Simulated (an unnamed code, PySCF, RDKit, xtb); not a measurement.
# GeBrCl3: which of the isomers drawn lies lowest?, part 2 of 2

Which of a sample of isomers of GeBrCl3 is the most stable in the gas at 298.15 K, and what are its properties? The sample is small against all isomers, and the most stable one of this formula need not be in it.

xtb, the unnamed code and PySCF; isolated molecules. Earlier steps stand in the parts before.

### Step 13. Density, orbitals and dipole (PBE0/def2-TZVPD)

Input file input.yaml:

```yaml
crystal:
  periodic: [false, false, false]
  atoms:
    - symbol: Br
      position_ang: [-0.689657, 2.161841, 0.776138]
    - symbol: Cl
      position_ang: [-2.897152, -0.387040, -0.493101]
    - symbol: Cl
      position_ang: [-0.793785, 1.250927, -2.708463]
    - symbol: Cl
      position_ang: [0.511473, -1.013345, -0.431470]
    - symbol: Ge
      position_ang: [-0.970149, 0.485376, -0.730219]
basis:
  gaussian: {orbitals: def2-TZVPD}
hamiltonian: {xc: {name: PBE0}}
output: {forces: true, orbitals: {seedname: orbitals}}
```

Launch:

```sh
$ dft run input.yaml --threads 2 --pin off --max-ram 5220MiB --events-out events.jsonl --progress --plain --runs-dir runs
```

What it wrote, cut to the lines that bear on the results:

```text
Warning: RAYON_NUM_THREADS=2 ignored (pool sized by the plan → 2); use --threads N
Functional definition: PBE0
  name "PBE0"
[...]
1822 factors; their error is unknown
[...]
mean field -164111.14900307 eV, -6030.9734873306 hartree, gradient 4.5e-5 eV, S^2 0.000000; 0 other end points of the search recorded, 0 dependent functions left out
[...]
reference -164111.14906225 eV, -6030.9734895054 hartree; 59, 59 occupied and 190, 190 virtual orbitals, 1822 factors
Total energy: -164111.14906225 eV, -6030.9734895054 hartree
Atom 0 at    -0.689657     2.161841     0.776138 Å, force    -0.002286    -0.014785    -0.013448 eV/Å
Atom 1 at    -2.897152    -0.387040    -0.493101 Å, force     0.133967     0.055697    -0.021459 eV/Å
Atom 2 at    -0.793785     1.250927    -2.708463 Å, force    -0.013140    -0.058823     0.133753 eV/Å
Atom 3 at     0.511473    -1.013345    -0.431470 Å, force    -0.104476     0.099664    -0.025692 eV/Å
Atom 4 at    -0.970149     0.485376    -0.730219 Å, force    -0.014065    -0.081753    -0.073155 eV/Å
Dipole moment:     0.010021     0.059327     0.053237 e Å
```

Run time: 17 s. Hardware: 2 threads of Arm Neoverse V2, shared host; peak memory 1.3 GiB.

### Step 14. Electronic excitations (TD-PBE0/def2-SVPD)

An in-house driver calls PySCF's response routines at TD-PBE0/def2-SVPD; it has no typed input.

What it wrote:

```text
coarse grid: 33696 points
cycle   1  E = -6029.8537470770  dE = -1.120e+00  |g| = 6.442e-01  |ddm| = 3.214e+00
cycle   2  E = -6029.7349909590  dE =  1.188e-01  |g| = 9.942e-01  |ddm| = 1.926e+00
cycle   3  E = -6029.9393700211  dE = -2.044e-01  |g| = 6.007e-02  |ddm| = 1.175e+00
cycle   4  E = -6029.9400084183  dE = -6.384e-04  |g| = 2.022e-02  |ddm| = 7.474e-02
cycle   5  E = -6029.9401250138  dE = -1.166e-04  |g| = 3.755e-03  |ddm| = 3.300e-02
cycle   6  E = -6029.9401297080  dE = -4.694e-06  |g| = 1.512e-03  |ddm| = 8.175e-03
final grid: 61352 points
cycle   7  E = -6029.9401068377  dE =  2.051e-07  |g| = 1.807e-03  |ddm| = 4.544e-03
cycle   8  E = -6029.9401063538  dE =  4.838e-07  |g| = 2.285e-03  |ddm| = 5.419e-03
cycle   9  E = -6029.9401076243  dE = -1.270e-06  |g| = 2.526e-04  |ddm| = 3.030e-03
cycle  10  E = -6029.9401076343  dE = -9.994e-09  |g| = 1.814e-05  |ddm| = 2.697e-04
cycle  11  E = -6029.9401076344  dE = -7.731e-11  |g| = 2.531e-06  |ddm| = 2.559e-05
converged SCF energy = -6029.9401076344

Static polarisability (au): isotropic 91.361, principal 88.568 88.571 96.945

Singlet excitations
state   eV       nm        f      main configurations
  1   5.1876    239.0   0.00398   H->L 0.99
  2   5.1878    239.0   0.00399   H-1->L 0.99
  3   5.6034    221.3   0.00000   H-2->L 0.99
  4   6.0495    204.9   0.02639   H-3->L 0.94
  5   6.0496    204.9   0.02639   H-4->L 0.94
  6   6.2059    199.8   0.09386   H-5->L 0.95
  7   6.3462    195.4   0.01769   H-7->L 0.72, H-6->L 0.22
  8   6.3463    195.4   0.01770   H-6->L 0.72, H-7->L 0.22

Triplet excitations (Tamm-Dancoff, eV): 4.7755 4.7756 5.2429
```

The roots found:

| excited state | energy (eV) | strength |
| --- | --- | --- |
| 1 | 5.188 | 0.0040 |
| 2 | 5.188 | 0.0040 |
| 3 | 5.603 | 0.0000 |
| 4 | 6.050 | 0.0264 |
| 5 | 6.050 | 0.0264 |
| 6 | 6.206 | 0.0939 |
| 7 | 6.346 | 0.0177 |
| 8 | 6.346 | 0.0177 |

### Step 15. NMR shieldings (GIAO PBE0/pcSseg-1)

An in-house driver calls PySCF's response routines at GIAO PBE0/pcSseg-1; it has no typed input.

What it wrote:

```text
coarse grid: 33696 points
cycle   1  E = -6030.2280174582  dE = -1.273e+00  |g| = 1.257e+00  |ddm| = 2.703e+00
cycle   2  E = -6030.0480752942  dE =  1.799e-01  |g| = 1.467e+00  |ddm| = 1.888e+00
cycle   3  E = -6030.3551818810  dE = -3.071e-01  |g| = 2.543e-01  |ddm| = 1.390e+00
cycle   4  E = -6030.3679424116  dE = -1.276e-02  |g| = 6.162e-02  |ddm| = 2.792e-01
cycle   5  E = -6030.3686060452  dE = -6.636e-04  |g| = 1.071e-02  |ddm| = 6.768e-02
cycle   6  E = -6030.3686339679  dE = -2.792e-05  |g| = 3.347e-03  |ddm| = 1.861e-02
cycle   7  E = -6030.3686365651  dE = -2.597e-06  |g| = 6.566e-04  |ddm| = 4.108e-03
final grid: 61352 points
cycle   8  E = -6030.3686985915  dE =  5.069e-08  |g| = 8.848e-04  |ddm| = 1.952e-03
cycle   9  E = -6030.3686983064  dE =  2.851e-07  |g| = 1.437e-03  |ddm| = 2.518e-03
cycle  10  E = -6030.3686988166  dE = -5.102e-07  |g| = 1.216e-04  |ddm| = 1.438e-03
cycle  11  E = -6030.3686988186  dE = -1.948e-09  |g| = 1.382e-05  |ddm| = 8.741e-05
cycle  12  E = -6030.3686988186  dE = -1.273e-11  |g| = 1.574e-06  |ddm| = 7.127e-06
converged SCF energy = -6030.3686988186

GIAO shielding tensors (ppm)
atom      isotropic    diamagn.    paramagn.     s11        s22        s33       span
  0 Br    2084.207    3122.918   -1038.711   1732.673   1732.750   2787.196   1054.523
  1 Cl     684.228    1146.207    -461.980    542.264    549.726    960.693    418.429
  2 Cl     684.268    1146.023    -461.755    542.335    549.751    960.719    418.384
  3 Cl     684.264    1148.011    -463.747    542.334    549.744    960.714    418.380
  4 Ge    1160.385    2752.640   -1592.255   1148.002   1148.079   1185.073     37.072
```

Isotropic shieldings, averaged over atoms that the bond graph makes equivalent (absolute, not shifts; non-relativistic, which misses 10 ppm and more beside bromine and heavier atoms):

| atoms | shielding (ppm) |
| --- | --- |
| Br1 | 2084.2 |
| Cl2, Cl3, Cl4 | 684.3 |
| Ge5 | 1160.4 |

### Step 16. The cation at the same geometry (PBE0/def2-TZVPD)

Input file input.yaml:

```yaml
crystal:
  periodic: [false, false, false]
  atoms:
    - {symbol: Br, position_ang: [-0.689657, 2.161841, 0.776138]}
    - {symbol: Cl, position_ang: [-2.897152, -0.387040, -0.493101]}
    - {symbol: Cl, position_ang: [-0.793785, 1.250927, -2.708463]}
    - {symbol: Cl, position_ang: [0.511473, -1.013345, -0.431470]}
    - {symbol: Ge, position_ang: [-0.970149, 0.485376, -0.730219]}
basis:
  gaussian: {orbitals: def2-TZVPD}
total_charge: 1
magnetization: {spin_polarized: true, initial_magnetization: 1}
hamiltonian: {xc: {name: PBE0}}
```

Launch:

```sh
$ dft run input.yaml --threads 2 --pin off --max-ram 5220MiB --events-out events.jsonl --progress --plain --runs-dir runs
```

What it wrote:

```text
Warning: RAYON_NUM_THREADS=2 ignored (pool sized by the plan → 2); use --threads N
[... 2 set-up lines as earlier in the session ...]
  parameter a = 0.25
  parameter kappa = 0.804
  parameter beta = 0.06672455060314922
  exchange = (1 - a)*pbe_x(kappa = kappa, mu = beta*pi^2/3) + a*exact_x
  correlation = pbe_c(beta = beta)
1822 factors; their error is unknown
mean field evaluation 1: about -164095.9875 eV, gradient 2.6e1 eV
mean field evaluation 2: about -164087.3231 eV, gradient 4.7e1 eV
mean field evaluation 4: about -164099.2788 eV, gradient 1.7e0 eV
mean field evaluation 8: about -164099.3158 eV, gradient 3.5e-1 eV
mean field evaluation 16: about -164099.9473 eV, gradient 1.5e-2 eV
mean field evaluation 32: about -164099.9474 eV, gradient 3.9e-4 eV
mean field evaluation 64: about -164099.9462 eV, gradient 2.6e-1 eV
```

It took 5 min on 2 threads of Arm Neoverse V2, shared host.

Time ran out before the run finished.

### Step 17. The anion at the same geometry (PBE0/def2-TZVPD)

input.yaml, as its differences from that of step 16:

```diff
@@ -9,5 +9,11 @@
 basis:
-  gaussian: {orbitals: def2-TZVPD}
-total_charge: 1
-magnetization: {spin_polarized: true, initial_magnetization: 1}
-hamiltonian: {xc: {name: PBE0}}
+  gaussian:
+    orbitals: def2-TZVPD
+total_charge: -1
+magnetization:
+  spin_polarized: true
+  initial_magnetization: 1
+hamiltonian:
+  xc: pbe0
+scf:
+  lower_state_search: "off"
```

Launch:

```sh
$ dft run input.yaml --threads 2 --pin off --max-ram 5220MiB --events-out events.jsonl --progress --plain --runs-dir runs
```

What it wrote, cut to the lines that bear on the results:

```text
Warning: RAYON_NUM_THREADS=2 ignored (pool sized by the plan → 2); use --threads N
[... 2 set-up lines as earlier in the session ...]
[...]
1822 factors; their error is unknown
[...]
mean field -164112.09790961 eV, -6031.0083590027 hartree, gradient 4.5e-6 eV, S^2 0.752051; 0 other end points of the search recorded, 0 dependent functions left out
reference -164112.09794959 eV, -6031.0083604723 hartree; 60, 59 occupied and 189, 190 virtual orbitals, 1822 factors
Total energy: -164112.09794959 eV, -6031.0083604723 hartree
Checks for a lower state left out: stability, starts, cluster_reference, orbital_swaps, neighbouring_geometries, increment
```

Wall time 17 s (2 threads of Arm Neoverse V2, shared host); peak memory 1.3 GiB.

Parent less the species with the added electron: 0.95 eV.

### Step 18. The triplet at the same geometry (PBE0/def2-TZVPD)

Input file input.yaml:

```yaml
basis:
  gaussian:
    orbitals: def2-TZVPD
crystal:
  periodic: [false, false, false]
  atoms:
    - symbol: Br
      position_ang: [-0.689657, 2.161841, 0.776138]
    - symbol: Cl
      position_ang: [-2.897152, -0.387040, -0.493101]
    - symbol: Cl
      position_ang: [-0.793785, 1.250927, -2.708463]
    - symbol: Cl
      position_ang: [0.511473, -1.013345, -0.431470]
    - symbol: Ge
      position_ang: [-0.970149, 0.485376, -0.730219]
magnetization:
  spin_polarized: true
  initial_magnetization: 2
hamiltonian:
  xc: {name: PBE0}
```

Launch:

```sh
$ dft run input.yaml --threads 2 --pin off --max-ram 5220MiB --events-out events.jsonl --progress --plain --runs-dir runs
```

What it wrote:

```text
Warning: RAYON_NUM_THREADS=2 ignored (pool sized by the plan → 2); use --threads N
[... 7 set-up lines as earlier in the session ...]
1822 factors; their error is unknown
mean field evaluation 1: about -164103.3964 eV, gradient 2.0e1 eV
mean field evaluation 2: about -164095.3213 eV, gradient 4.2e1 eV
mean field evaluation 4: about -164105.3618 eV, gradient 2.3e0 eV
mean field evaluation 8: about -164105.4100 eV, gradient 1.8e-1 eV
mean field evaluation 16: about -164106.0413 eV, gradient 1.3e-2 eV
mean field evaluation 32: about -164106.0418 eV, gradient 1.5e-2 eV
mean field evaluation 64: about -164106.0417 eV, gradient 5.5e-5 eV
```

Run time: 5 min. Hardware: 2 threads of Arm Neoverse V2, shared host.

The run was cut off at its time limit.

### Step 19. Outcome

This closing draws on all 2 parts.

```
                                           quantity                                                                  value
                             lowest structure found                                      [Cl][Ge]([Cl])([Cl])[Br], singlet
                                      next finalist          [Br].[Cl][Ge]([Cl])[Cl] ‡, triplet, 80.0 kcal/mol higher in G
          share at equilibrium, among the finalists                                                                100.0 %
                                             funnel  2 starts, 1 minima at GFN2-xTB, 2 screening runs, 2 relaxed, 2 ranked
                    dipole moment (PBE0/def2-TZVPD)                                                                 0.39 D
                      HOMO energy (PBE0/def2-TZVPD)                                                               -9.23 eV
                      LUMO energy (PBE0/def2-TZVPD)                                                               -2.60 eV
                    HOMO–LUMO gap (PBE0/def2-TZVPD)                                                                6.64 eV
              lowest excitation (TD-PBE0/def2-SVPD)                                                    5.19 eV (f = 0.004)
lowest triplet excitation, same level, Tamm-Dancoff                                                                4.78 eV
                         vertical electron affinity                                                                0.95 eV
```

**Reading.** The lowest structure found is `[Cl][Ge]([Cl])([Cl])[Br]`. The margin of 80.0 kcal/mol over the next finalist is beyond the usual error of the last level; it says nothing of structures that weren't ranked. The search is not exhaustive (a finite list of starts, one conformer a finalist), so a lower isomer can't be ruled out. Only 1 drawn pattern was tried, so whole families of isomers are missing, and the result ranks this sample alone. The lowest isomer need not be the one that is made and kept in a bottle, which depends on barriers.

‡ marks the bonded skeleton alone, with all bonds drawn single: no Lewis structure was assigned that passes a check against the bond lengths.
